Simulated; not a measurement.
Consider vertical energies of changing the electron count of C3H5ClSi, SMILES C=C=C([SiH3])Cl (Python API).

The script reads `c3h5clsi.xyz`:
```text
10

C    -0.65090    1.95990   -0.50100
C    -0.35650    0.75000   -0.55470
C    -0.04180   -0.49820   -0.62870
Si    0.65790   -1.34520    0.87860
Cl   -0.15670   -1.21570   -2.20230
H    -0.19530    2.75290   -1.13470
H    -1.49350    2.33550    0.11840
H     0.74760   -2.80250    0.64540
H    -0.34890   -1.14210    2.06330
H     1.92120   -0.84580    1.31860
```

`c3h5clsi_ip.py`:
```python
'''Vertical ionisation energy and electron affinity of C3H5ClSi.'''

import dft as az


def energy_of(molecule, charge=0, unpaired=0):
    calc = (
        molecule.calculation()
        .basis(gaussian='def2-SVPD')
        .functional('cam_b3lyp')
    )
    if charge:
        calc = calc.charge(charge)
    if unpaired:
        calc = calc.spin('collinear', total=unpaired)
    return calc.run(threads=1).report['free_energy_ev']

molecule = az.Crystal.molecule_from_extxyz('c3h5clsi.xyz')

# delta-SCF style differences, no relaxation
parent = energy_of(molecule, 0, 0)
cation = energy_of(molecule, 1, 1)
print(f'E(N)   = {parent:.5f} eV')
print(f'E(N-1) = {cation:.5f} eV  (1 unpaired)')
print(f'vertical ionisation energy {cation - parent:.3f} eV')
anion = energy_of(molecule, -1, 1)
print(f'E(N+1) = {anion:.5f} eV  (1 unpaired)')
print(f'vertical electron affinity {parent - anion:.3f} eV' + ('' if anion < parent else ' (unbound in this basis)'))
print(f'fundamental gap IP - EA = {cation + anion - 2 * parent:.3f} eV')
```

What does it cost to change the electron count at this fixed geometry?

At this unrelaxed geometry removing an electron costs 9.06 eV and an added one is unbound in this basis (by 0.11 eV).

The output:

```console
$ python c3h5clsi_ip.py
E(N)   = -23580.24249 eV
E(N-1) = -23571.18172 eV  (1 unpaired)
vertical ionisation energy 9.061 eV
E(N+1) = -23580.13057 eV  (1 unpaired)
vertical electron affinity -0.112 eV (unbound in this basis)
fundamental gap IP - EA = 9.173 eV
```

Reading the output:
- Total energies depend on the basis set; only differences at equal settings carry meaning.
- The geometry is a force-field or estimated start, not a minimum of this method, and the basis set is short of its limit. All parts are taken at fixed geometry, without zero-point energy. At an unrelaxed start these energies can be a whole eV from those at the minimum, and a small affinity can change sign.
- A negative electron affinity means that the anion is unbound here; its size hangs on the basis and tends to about zero as the basis grows, and so does its part in any gap built on it.
- The whole script took 44 s on 1 thread of Arm Neoverse V1 (shared host), peak memory 0.67 GiB.
